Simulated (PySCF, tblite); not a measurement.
# C₄H₆OSi: diradical character, part 2 of 4

tblite 0.8.0 and PySCF 2.14.0. Atoms count from 0. The steps go on from the part before.

## 8. Diradical character: HF/def2-SVP, geometry of multiplicity 3

What the job is given:

```
{"job": {"kind": "bs", "xc": "HF", "basis": "def2-SVP", "rks": true, "grid": 1}, "charge": 0, "high_spin_multiplicity": 3}
Si     0.267987     0.523583    -0.559619
C      1.796109     0.113894     0.394221
C      3.032646     0.583898     0.141930
C     -1.260353    -0.400035     0.161185
C     -2.633244    -0.216758    -0.422601
O     -1.033864    -1.110443     1.116134
H      1.650307    -0.581727     1.231935
H      3.893135     0.289765     0.751649
H      3.238081     1.278808    -0.679507
H     -3.204513    -1.151875    -0.328868
H     -2.587046     0.107821    -1.470993
H     -3.156949     0.561596     0.156780
```

With the program's defaults for keys left out, this is: HF/def2-SVP high-spin, broken-symmetry and restricted single points, gas phase.

Output:

```text
high-spin state, multiplicity 3
final grid: 100200 points
cycle   1  E = -518.2094921008  dE =  9.019e-01  |g| = 5.250e-01  |ddm| = 2.534e+00
cycle   2  E = -518.2941016552  dE = -8.461e-02  |g| = 4.516e-01  |ddm| = 8.843e-01
cycle   3  E = -518.3781195118  dE = -8.402e-02  |g| = 7.547e-02  |ddm| = 4.368e-01
cycle   4  E = -518.3884428534  dE = -1.032e-02  |g| = 3.485e-02  |ddm| = 1.871e-01
cycle   5  E = -518.3922458647  dE = -3.803e-03  |g| = 2.583e-02  |ddm| = 1.061e-01
cycle   6  E = -518.3954163295  dE = -3.170e-03  |g| = 1.779e-02  |ddm| = 1.202e-01
cycle   7  E = -518.3972699626  dE = -1.854e-03  |g| = 1.185e-02  |ddm| = 1.109e-01
cycle   8  E = -518.3980260557  dE = -7.561e-04  |g| = 8.651e-03  |ddm| = 6.062e-02
cycle   9  E = -518.3984890052  dE = -4.629e-04  |g| = 6.641e-03  |ddm| = 4.526e-02
cycle  10  E = -518.3988358254  dE = -3.468e-04  |g| = 4.261e-03  |ddm| = 4.465e-02
cycle  11  E = -518.3989750122  dE = -1.392e-04  |g| = 2.301e-03  |ddm| = 3.191e-02
cycle  12  E = -518.3990032470  dE = -2.823e-05  |g| = 1.565e-03  |ddm| = 1.295e-02
cycle  13  E = -518.3990129566  dE = -9.710e-06  |g| = 9.403e-04  |ddm| = 7.391e-03
cycle  14  E = -518.3990174747  dE = -4.518e-06  |g| = 7.200e-04  |ddm| = 4.911e-03
cycle  15  E = -518.3990200114  dE = -2.537e-06  |g| = 5.611e-04  |ddm| = 3.016e-03
cycle  16  E = -518.3990219375  dE = -1.926e-06  |g| = 4.331e-04  |ddm| = 2.604e-03
cycle  17  E = -518.3990238042  dE = -1.867e-06  |g| = 2.266e-04  |ddm| = 4.049e-03
cycle  18  E = -518.3990242463  dE = -4.421e-07  |g| = 1.020e-04  |ddm| = 2.292e-03
cycle  19  E = -518.3990242977  dE = -5.139e-08  |g| = 5.291e-05  |ddm| = 8.489e-04
cycle  20  E = -518.3990243062  dE = -8.535e-09  |g| = 3.819e-05  |ddm| = 1.761e-04
converged SCF energy = -518.3990243062

broken-symmetry state, M_S = 0, start: spins of the second site flipped
final grid: 47144 points
cycle   1  E = -518.3863783115  dE = -2.816e-02  |g| = 5.379e-02  |ddm| = 3.328e-01
cycle   2  E = -518.3947496171  dE = -8.371e-03  |g| = 3.033e-02  |ddm| = 1.871e-01
cycle   3  E = -518.3989356724  dE = -4.186e-03  |g| = 1.640e-02  |ddm| = 1.668e-01
cycle   4  E = -518.3997886731  dE = -8.530e-04  |g| = 9.659e-03  |ddm| = 5.994e-02
cycle   5  E = -518.4002564641  dE = -4.678e-04  |g| = 5.887e-03  |ddm| = 5.096e-02
cycle   6  E = -518.4004142636  dE = -1.578e-04  |g| = 2.505e-03  |ddm| = 3.631e-02
cycle   7  E = -518.4004439953  dE = -2.973e-05  |g| = 1.045e-03  |ddm| = 1.757e-02
cycle   8  E = -518.4004479332  dE = -3.938e-06  |g| = 5.891e-04  |ddm| = 5.045e-03
cycle   9  E = -518.4004492047  dE = -1.271e-06  |g| = 4.170e-04  |ddm| = 2.444e-03
cycle  10  E = -518.4004500625  dE = -8.578e-07  |g| = 3.287e-04  |ddm| = 1.899e-03
cycle  11  E = -518.4004509676  dE = -9.051e-07  |g| = 2.498e-04  |ddm| = 2.608e-03
cycle  12  E = -518.4004516190  dE = -6.514e-07  |g| = 1.828e-04  |ddm| = 2.723e-03
cycle  13  E = -518.4004518570  dE = -2.380e-07  |g| = 1.607e-04  |ddm| = 1.352e-03
cycle  14  E = -518.4004519921  dE = -1.351e-07  |g| = 1.527e-04  |ddm| = 6.289e-04
cycle  15  E = -518.4004521443  dE = -1.523e-07  |g| = 1.434e-04  |ddm| = 6.407e-04
cycle  16  E = -518.4004524543  dE = -3.099e-07  |g| = 1.269e-04  |ddm| = 1.390e-03
cycle  17  E = -518.4004528116  dE = -3.573e-07  |g| = 1.119e-04  |ddm| = 1.857e-03
cycle  18  E = -518.4004530438  dE = -2.322e-07  |g| = 1.041e-04  |ddm| = 1.378e-03
cycle  19  E = -518.4004531610  dE = -1.173e-07  |g| = 1.024e-04  |ddm| = 7.095e-04
cycle  20  E = -518.4004532084  dE = -4.740e-08  |g| = 1.026e-04  |ddm| = 2.716e-04
cycle  21  E = -518.4004531818  dE =  2.662e-08  |g| = 1.020e-04  |ddm| = 1.490e-04
cycle  22  E = -518.4004530500  dE =  1.318e-07  |g| = 9.783e-05  |ddm| = 7.789e-04
cycle  23  E = -518.4004528607  dE =  1.893e-07  |g| = 9.176e-05  |ddm| = 1.188e-03
cycle  24  E = -518.4004526506  dE =  2.102e-07  |g| = 8.555e-05  |ddm| = 1.537e-03
cycle  25  E = -518.4004524518  dE =  1.987e-07  |g| = 7.507e-05  |ddm| = 1.683e-03
cycle  26  E = -518.4004522780  dE =  1.738e-07  |g| = 6.408e-05  |ddm| = 1.986e-03
cycle  27  E = -518.4004521703  dE =  1.077e-07  |g| = 5.428e-05  |ddm| = 1.760e-03
cycle  28  E = -518.4004521162  dE =  5.410e-08  |g| = 4.454e-05  |ddm| = 1.669e-03
cycle  29  E = -518.4004521045  dE =  1.173e-08  |g| = 3.702e-05  |ddm| = 1.097e-03
cycle  30  E = -518.4004521102  dE = -5.716e-09  |g| = 3.060e-05  |ddm| = 8.377e-04
converged SCF energy = -518.4004521102

<S^2> high spin = 2.2242, broken symmetry = 0.6619
E(HS) - E(BS) = 313.37 cm-1
J_noodleman = -313.37 cm-1
J_unprojected = -156.68 cm-1
J_yamaguchi = -200.58 cm-1

restricted closed-shell singlet
final grid: 47144 points
cycle   1  E = -518.3895633869  dE = -1.587e-02  |g| = 6.325e-02  |ddm| = 6.047e-01
cycle   2  E = -518.3905078805  dE = -9.445e-04  |g| = 3.810e-02  |ddm| = 1.256e-01
cycle   3  E = -518.3908340085  dE = -3.261e-04  |g| = 7.449e-03  |ddm| = 4.157e-02
cycle   4  E = -518.3908593343  dE = -2.533e-05  |g| = 3.186e-03  |ddm| = 1.710e-02
cycle   5  E = -518.3908641660  dE = -4.832e-06  |g| = 8.159e-04  |ddm| = 8.084e-03
cycle   6  E = -518.3908648173  dE = -6.514e-07  |g| = 4.131e-04  |ddm| = 2.567e-03
cycle   7  E = -518.3908649766  dE = -1.593e-07  |g| = 1.803e-04  |ddm| = 1.357e-03
cycle   8  E = -518.3908650294  dE = -5.279e-08  |g| = 1.031e-04  |ddm| = 7.168e-04
cycle   9  E = -518.3908650606  dE = -3.114e-08  |g| = 6.276e-05  |ddm| = 5.891e-04
cycle  10  E = -518.3908650771  dE = -1.651e-08  |g| = 3.451e-05  |ddm| = 5.237e-04
cycle  11  E = -518.3908650819  dE = -4.788e-09  |g| = 1.545e-05  |ddm| = 3.326e-04
converged SCF energy = -518.3908650819
```

Wall time 7.2 s (1 thread of Intel Xeon at 2.70GHz, shared host); peak memory 0.48 GiB.

The high-spin determinant is itself spin-contaminated (⟨S²⟩ 2.22 against 2.00), which the projection doesn't allow for.

In short:

| quantity | value |
| --- | --- |
| J (Yamaguchi) | -201 cm⁻¹ |
| low less high spin, projected | -1.3 kcal/mol |
| closed shell less high spin (no spin gap: the broken-symmetry state lies far lower) | 5.1 kcal/mol |

## 9. Diradical character: TPSSh/def2-SVP, geometry of multiplicity 3

Settings changed since step 8:

```diff
@@ -1,2 +1,2 @@
-{"job": {"kind": "bs", "xc": "HF", "basis": "def2-SVP", "rks": true, "grid": 1}, "charge": 0, "high_spin_multiplicity": 3}
+{"job": {"kind": "bs", "xc": "TPSSh", "basis": "def2-SVP", "rks": true, "grid": 2}, "charge": 0, "high_spin_multiplicity": 3}
 Si     0.267987     0.523583    -0.559619
```

Method: TPSSh/def2-SVP high-spin, broken-symmetry and restricted single points, gas phase.

Output:

```text
high-spin state, multiplicity 3
final grid: 100200 points
cycle   1  E = -520.3965179808  dE = -2.936e-02  |g| = 1.573e-01  |ddm| = 6.196e-01
cycle   2  E = -520.3405266812  dE =  5.599e-02  |g| = 3.967e-01  |ddm| = 5.429e-01
cycle   3  E = -520.4110774269  dE = -7.055e-02  |g| = 3.053e-02  |ddm| = 3.822e-01
cycle   4  E = -520.4117687851  dE = -6.914e-04  |g| = 1.584e-02  |ddm| = 5.339e-02
cycle   5  E = -520.4120347813  dE = -2.660e-04  |g| = 1.477e-02  |ddm| = 5.336e-02
cycle   6  E = -520.4123070030  dE = -2.722e-04  |g| = 5.042e-03  |ddm| = 3.582e-02
cycle   7  E = -520.4123508469  dE = -4.384e-05  |g| = 2.754e-03  |ddm| = 1.793e-02
cycle   8  E = -520.4123594621  dE = -8.615e-06  |g| = 9.485e-04  |ddm| = 6.344e-03
cycle   9  E = -520.4123612086  dE = -1.746e-06  |g| = 3.405e-04  |ddm| = 2.869e-03
cycle  10  E = -520.4123614022  dE = -1.936e-07  |g| = 4.263e-04  |ddm| = 1.372e-03
cycle  11  E = -520.4123615445  dE = -1.423e-07  |g| = 9.989e-05  |ddm| = 6.858e-04
cycle  12  E = -520.4123615562  dE = -1.162e-08  |g| = 2.975e-05  |ddm| = 2.956e-04
cycle  13  E = -520.4123615570  dE = -8.861e-10  |g| = 1.301e-05  |ddm| = 8.353e-05
converged SCF energy = -520.4123615570

broken-symmetry state, M_S = 0, start: spins of the second site flipped
final grid: 100200 points
cycle   1  E = -520.4126260761  dE = -1.368e-02  |g| = 4.603e-02  |ddm| = 5.321e-01
cycle   2  E = -520.4113631764  dE =  1.263e-03  |g| = 6.990e-02  |ddm| = 1.956e-01
cycle   3  E = -520.4143139527  dE = -2.951e-03  |g| = 1.807e-02  |ddm| = 9.877e-02
cycle   4  E = -520.4144939970  dE = -1.800e-04  |g| = 7.382e-03  |ddm| = 3.325e-02
cycle   5  E = -520.4145247267  dE = -3.073e-05  |g| = 3.456e-03  |ddm| = 1.159e-02
cycle   6  E = -520.4145303016  dE = -5.575e-06  |g| = 1.680e-03  |ddm| = 5.648e-03
cycle   7  E = -520.4145321399  dE = -1.838e-06  |g| = 5.231e-04  |ddm| = 3.127e-03
cycle   8  E = -520.4145325268  dE = -3.870e-07  |g| = 2.576e-04  |ddm| = 2.096e-03
cycle   9  E = -520.4145326272  dE = -1.004e-07  |g| = 1.268e-04  |ddm| = 1.075e-03
cycle  10  E = -520.4145326538  dE = -2.659e-08  |g| = 5.428e-05  |ddm| = 5.254e-04
cycle  11  E = -520.4145326637  dE = -9.846e-09  |g| = 2.281e-05  |ddm| = 4.427e-04
converged SCF energy = -520.4145326637

<S^2> high spin = 2.0148, broken symmetry = 0.6863
E(HS) - E(BS) = 476.50 cm-1
J_noodleman = -476.50 cm-1
J_unprojected = -238.25 cm-1
J_yamaguchi = -358.68 cm-1

restricted closed-shell singlet
final grid: 100200 points
cycle   1  E = -520.4015678814  dE = -6.079e-04  |g| = 1.509e-01  |ddm| = 7.771e-01
cycle   2  E = -520.3813771790  dE =  2.019e-02  |g| = 3.047e-01  |ddm| = 5.212e-01
cycle   3  E = -520.4081725927  dE = -2.680e-02  |g| = 2.968e-02  |ddm| = 3.224e-01
cycle   4  E = -520.4083764781  dE = -2.039e-04  |g| = 1.410e-02  |ddm| = 5.804e-02
cycle   5  E = -520.4084235667  dE = -4.709e-05  |g| = 3.575e-03  |ddm| = 1.577e-02
cycle   6  E = -520.4084263542  dE = -2.788e-06  |g| = 1.157e-03  |ddm| = 4.297e-03
cycle   7  E = -520.4084266857  dE = -3.315e-07  |g| = 2.621e-04  |ddm| = 1.502e-03
cycle   8  E = -520.4084267043  dE = -1.859e-08  |g| = 7.863e-05  |ddm| = 4.596e-04
cycle   9  E = -520.4084267061  dE = -1.799e-09  |g| = 1.070e-05  |ddm| = 1.366e-04
converged SCF energy = -520.4084267061
```

Run time: 49 s. Hardware: 1 thread of Intel Xeon at 2.70GHz, shared host; peak memory 0.56 GiB.

In short:

```csv
quantity,value
J (Yamaguchi),-359 cm⁻¹
"low less high spin, projected",-2.1 kcal/mol
closed shell less high spin (no spin gap: the broken-symmetry state lies far lower),2.5 kcal/mol
```

## 10. Diradical character: CAM-B3LYP/def2-SVP, geometry of multiplicity 3

Settings changed since step 9:

```diff
@@ -1,2 +1,2 @@
-{"job": {"kind": "bs", "xc": "TPSSh", "basis": "def2-SVP", "rks": true, "grid": 2}, "charge": 0, "high_spin_multiplicity": 3}
+{"job": {"kind": "bs", "xc": "CAM-B3LYP", "basis": "def2-SVP", "rks": true, "grid": 1}, "charge": 0, "high_spin_multiplicity": 3}
 Si     0.267987     0.523583    -0.559619
```

With the program's defaults for keys left out, this is: CAM-B3LYP/def2-SVP high-spin, broken-symmetry and restricted single points, gas phase.

Output:

```text
high-spin state, multiplicity 3
final grid: 47144 points
cycle   1  E = -520.2449081380  dE = -3.127e-02  |g| = 7.582e-02  |ddm| = 4.747e-01
cycle   2  E = -520.2478832409  dE = -2.975e-03  |g| = 8.595e-02  |ddm| = 1.639e-01
cycle   3  E = -520.2514607144  dE = -3.577e-03  |g| = 2.733e-02  |ddm| = 7.964e-02
cycle   4  E = -520.2524505316  dE = -9.898e-04  |g| = 1.497e-02  |ddm| = 4.610e-02
cycle   5  E = -520.2535096486  dE = -1.059e-03  |g| = 7.324e-03  |ddm| = 8.306e-02
cycle   6  E = -520.2537543052  dE = -2.447e-04  |g| = 3.399e-03  |ddm| = 4.241e-02
cycle   7  E = -520.2538108771  dE = -5.657e-05  |g| = 1.731e-03  |ddm| = 2.177e-02
cycle   8  E = -520.2538218189  dE = -1.094e-05  |g| = 1.012e-03  |ddm| = 8.082e-03
cycle   9  E = -520.2538265787  dE = -4.760e-06  |g| = 4.404e-04  |ddm| = 5.925e-03
cycle  10  E = -520.2538276011  dE = -1.022e-06  |g| = 1.984e-04  |ddm| = 2.771e-03
cycle  11  E = -520.2538277721  dE = -1.710e-07  |g| = 1.088e-04  |ddm| = 9.156e-04
cycle  12  E = -520.2538278027  dE = -3.059e-08  |g| = 4.202e-05  |ddm| = 4.208e-04
cycle  13  E = -520.2538278059  dE = -3.264e-09  |g| = 2.392e-05  |ddm| = 1.427e-04
converged SCF energy = -520.2538278059

broken-symmetry state, M_S = 0, start: spins of the second site flipped
final grid: 47144 points
cycle   1  E = -520.2559852952  dE = -1.529e-02  |g| = 3.388e-02  |ddm| = 2.932e-01
cycle   2  E = -520.2608637949  dE = -4.878e-03  |g| = 1.917e-02  |ddm| = 1.713e-01
cycle   3  E = -520.2627290381  dE = -1.865e-03  |g| = 1.788e-02  |ddm| = 1.057e-01
cycle   4  E = -520.2639396033  dE = -1.211e-03  |g| = 7.157e-03  |ddm| = 1.031e-01
cycle   5  E = -520.2642835000  dE = -3.439e-04  |g| = 5.261e-03  |ddm| = 4.920e-02
cycle   6  E = -520.2645337900  dE = -2.503e-04  |g| = 3.041e-03  |ddm| = 5.596e-02
cycle   7  E = -520.2646258199  dE = -9.203e-05  |g| = 1.561e-03  |ddm| = 4.043e-02
cycle   8  E = -520.2646449406  dE = -1.912e-05  |g| = 1.201e-03  |ddm| = 1.693e-02
cycle   9  E = -520.2646511944  dE = -6.254e-06  |g| = 5.997e-04  |ddm| = 9.601e-03
cycle  10  E = -520.2646536397  dE = -2.445e-06  |g| = 3.094e-04  |ddm| = 6.481e-03
cycle  11  E = -520.2646543106  dE = -6.710e-07  |g| = 1.956e-04  |ddm| = 2.832e-03
cycle  12  E = -520.2646545496  dE = -2.390e-07  |g| = 9.556e-05  |ddm| = 2.063e-03
cycle  13  E = -520.2646545840  dE = -3.443e-08  |g| = 5.815e-05  |ddm| = 6.862e-04
cycle  14  E = -520.2646545886  dE = -4.632e-09  |g| = 2.155e-05  |ddm| = 1.795e-04
converged SCF energy = -520.2646545886

<S^2> high spin = 2.0223, broken symmetry = 0.4818
E(HS) - E(BS) = 2376.20 cm-1
J_noodleman = -2376.20 cm-1
J_unprojected = -1188.10 cm-1
J_yamaguchi = -1542.48 cm-1

restricted closed-shell singlet
final grid: 47144 points
cycle   1  E = -520.2604343260  dE = -5.827e-03  |g| = 7.470e-02  |ddm| = 5.700e-01
cycle   2  E = -520.2601599675  dE =  2.744e-04  |g| = 8.275e-02  |ddm| = 1.562e-01
cycle   3  E = -520.2619855429  dE = -1.826e-03  |g| = 8.195e-03  |ddm| = 7.980e-02
cycle   4  E = -520.2620032581  dE = -1.772e-05  |g| = 2.635e-03  |ddm| = 1.450e-02
cycle   5  E = -520.2620051981  dE = -1.940e-06  |g| = 8.896e-04  |ddm| = 4.054e-03
cycle   6  E = -520.2620053661  dE = -1.680e-07  |g| = 4.935e-04  |ddm| = 2.042e-03
cycle   7  E = -520.2620054295  dE = -6.342e-08  |g| = 1.288e-04  |ddm| = 5.765e-04
cycle   8  E = -520.2620054412  dE = -1.169e-08  |g| = 4.149e-05  |ddm| = 3.952e-04
cycle   9  E = -520.2620054466  dE = -5.394e-09  |g| = 2.750e-05  |ddm| = 2.471e-04
converged SCF energy = -520.2620054466
```

It took 40 s on 1 thread of Intel Xeon at 2.70GHz, shared host; peak memory 0.56 GiB.

Key values:

| quantity | value |
| --- | --- |
| J (Yamaguchi) | -1542 cm⁻¹ |
| low less high spin, projected | -8.9 kcal/mol |
| closed shell less high spin | -5.1 kcal/mol |

## 11. Diradical character: CASSCF and SC-NEVPT2/ANO-RCC-MB, X2C (4,4), geometry of multiplicity 3

Settings changed since step 10:

```diff
@@ -1,2 +1,2 @@
-{"job": {"kind": "bs", "xc": "CAM-B3LYP", "basis": "def2-SVP", "rks": true, "grid": 1}, "charge": 0, "high_spin_multiplicity": 3}
+{"job": {"kind": "cas", "basis": "ANO-RCC-MB", "active": "natural", "max": 4, "thr": 0.006, "orbitals": "low", "x2c": true}, "charge": 0, "high_spin_multiplicity": 3}
 Si     0.267987     0.523583    -0.559619
```

Level: CASSCF and SC-NEVPT2/ANO-RCC-MB spin states, scalar X2C, gas phase.

Output:

```text
start orbitals: natural orbitals of the high-spin HF determinant (converged)
active space: 4 electrons in 4 orbitals, 24 closed; orbitals optimised for multiplicities 1
macro   0  E = -519.0924935320  dE =  0.000e+00  |g| = 2.605e-01
macro   1  E = -519.1163484831  dE = -2.385e-02  |g| = 8.638e-02
macro   2  E = -519.1186114724  dE = -2.263e-03  |g| = 4.723e-02
macro   3  E = -519.1197555011  dE = -1.144e-03  |g| = 2.111e-02
macro   4  E = -519.1200991443  dE = -3.436e-04  |g| = 1.361e-02
macro   5  E = -519.1201792903  dE = -8.015e-05  |g| = 5.298e-03
macro   6  E = -519.1201994416  dE = -2.015e-05  |g| = 2.473e-03
macro   7  E = -519.1202021826  dE = -2.741e-06  |g| = 1.660e-03
macro   8  E = -519.1202028180  dE = -6.354e-07  |g| = 8.008e-04
macro   9  E = -519.1202029470  dE = -1.291e-07  |g| = 3.013e-04
macro  10  E = -519.1202029752  dE = -2.817e-08  |g| = 1.439e-04
CASSCF converged, mean energy = -519.1202029752
2S+1 = 3  root 0  E(CAS) = -519.05535631  E(NEVPT2) = -519.34196190  occupations 1.895 1.000 1.000 0.105
2S+1 = 3  root 1  E(CAS) = -518.96213756  E(NEVPT2) = -519.20929964  occupations 1.958 1.006 1.000 0.036
2S+1 = 1  root 0  E(CAS) = -519.12020298  E(NEVPT2) = -519.37369372  occupations 1.948 1.895 0.109 0.048
2S+1 = 1  root 1  E(CAS) = -518.95906880  E(NEVPT2) = -519.27527125  occupations 1.864 1.001 1.000 0.135
2S+1 = 1  root 2  E(CAS) = -518.89222691  E(NEVPT2) = -519.19268113  occupations 1.385 1.071 1.000 0.544
D(spin-spin) = -0.2459 cm-1, E/D = 0.152
D(spin-orbit) = -0.3822 cm-1, D(total) = 0.2583 cm-1, E/D = 0.192
```

Run time: 6.9 s. Hardware: 1 thread of Intel Xeon at 2.70GHz, shared host; peak memory 0.57 GiB.

J and the spin gap of this run are not to be taken as properties: the orbitals were optimised for multiplicity 1 alone, so the other state lies too high.

## 12. Diradical character: CASSCF and SC-NEVPT2/ANO-RCC-VDZP, X2C (2,2), geometry of multiplicity 3

Settings changed since step 11:

```diff
@@ -1,2 +1,2 @@
-{"job": {"kind": "cas", "basis": "ANO-RCC-MB", "active": "natural", "max": 4, "thr": 0.006, "orbitals": "low", "x2c": true}, "charge": 0, "high_spin_multiplicity": 3}
+{"job": {"kind": "cas", "basis": "ANO-RCC-VDZP", "active": "magnetic", "x2c": true}, "charge": 0, "high_spin_multiplicity": 3}
 Si     0.267987     0.523583    -0.559619
```

Level: CASSCF and SC-NEVPT2/ANO-RCC-VDZP spin states, scalar X2C, gas phase.

Output:

```text
start orbitals: natural orbitals of the high-spin HF determinant (converged)
active space: 2 electrons in 2 orbitals, 25 closed; orbitals optimised for multiplicities 3 1
macro   0  E = -519.4534276285  dE =  0.000e+00  |g| = 1.853e-01
macro   1  E = -519.4619297720  dE = -8.502e-03  |g| = 6.795e-02
macro   2  E = -519.4637100336  dE = -1.780e-03  |g| = 4.493e-02
macro   3  E = -519.4640917863  dE = -3.818e-04  |g| = 2.480e-02
macro   4  E = -519.4642211220  dE = -1.293e-04  |g| = 1.039e-02
macro   5  E = -519.4642457764  dE = -2.465e-05  |g| = 4.668e-03
macro   6  E = -519.4642499004  dE = -4.124e-06  |g| = 1.887e-03
macro   7  E = -519.4642505551  dE = -6.547e-07  |g| = 7.702e-04
macro   8  E = -519.4642506337  dE = -7.864e-08  |g| = 2.530e-04
CASSCF converged, mean energy = -519.4642506337
2S+1 = 3  root 0  E(CAS) = -519.45626623  E(NEVPT2) = -520.25718594  occupations 1.000 1.000
2S+1 = 1  root 0  E(CAS) = -519.47223504  E(NEVPT2) = -520.27642080  occupations 1.869 0.131
2S+1 = 1  root 1  E(CAS) = -519.35296383  E(NEVPT2) = -520.21506517  occupations 1.005 0.995
2S+1 = 1  root 2  E(CAS) = -519.26336746  E(NEVPT2) = -520.12549670  occupations 1.869 0.131
D(spin-spin) = -0.1854 cm-1, E/D = 0.253
D(spin-orbit) = -0.3344 cm-1, D(total) = 0.1950 cm-1, E/D = 0.271
```

It took 23 s on 1 thread of Intel Xeon at 2.70GHz, shared host; peak memory 0.57 GiB.

Key values:

```csv
quantity,value
low less high spin (NEVPT2),-12.1 kcal/mol
diradical index y0,0.13
zero-field D,0.195 cm⁻¹
```

## 13. Diradical character: CAM-B3LYP/def2-SVP, other SCF options, geometry of multiplicity 3

Settings changed since step 12:

```diff
@@ -1,2 +1,2 @@
-{"job": {"kind": "cas", "basis": "ANO-RCC-VDZP", "active": "magnetic", "x2c": true}, "charge": 0, "high_spin_multiplicity": 3}
+{"job": {"kind": "bs", "xc": "CAM-B3LYP", "basis": "def2-SVP", "rks": true, "grid": 1, "scf": {"max_cycle": 2}}, "charge": 0, "high_spin_multiplicity": 3}
 Si     0.267987     0.523583    -0.559619
```

With the program's defaults for keys left out, this is: CAM-B3LYP/def2-SVP high-spin, broken-symmetry and restricted single points, gas phase.

Output:

```text
high-spin state, multiplicity 3
final grid: 47144 points
cycle   1  E = -520.0898286631  dE =  6.937e-01  |g| = 5.791e-01  |ddm| = 2.598e+00
cycle   2  E = -519.5340056996  dE =  5.558e-01  |g| = 1.275e+00  |ddm| = 1.689e+00
SCF not converged, last energy = -519.5340056996

broken-symmetry state, M_S = 0, start: spins of the second site flipped
final grid: 47144 points
cycle   1  E = -518.5693598255  dE =  9.600e-01  |g| = 1.905e+00  |ddm| = 2.615e+00
cycle   2  E = -509.1683804189  dE =  9.401e+00  |g| = 2.965e+00  |ddm| = 8.079e+00
SCF not converged, last energy = -509.1683804189

<S^2> high spin = 2.0076, broken symmetry = 0.0213
E(HS) - E(BS) = -2274991.78 cm-1
J_noodleman = 2274991.78 cm-1
J_unprojected = 1137495.89 cm-1
J_yamaguchi = 1145307.68 cm-1

restricted closed-shell singlet
final grid: 47144 points
cycle   1  E = -519.3641579048  dE =  4.159e-01  |g| = 2.138e+00  |ddm| = 3.327e+00
cycle   2  E = -515.8965957596  dE =  3.468e+00  |g| = 3.562e+00  |ddm| = 4.141e+00
SCF not converged, last energy = -515.8965957596
```

It took 11 s on 1 thread of Intel Xeon at 2.70GHz, shared host; peak memory 0.6 GiB.

**Diagnosis.** The input is at fault (too few SCF cycles), so numbers printed on the way are no properties; the log names what stopped the run.

[end of part 2 of 4]
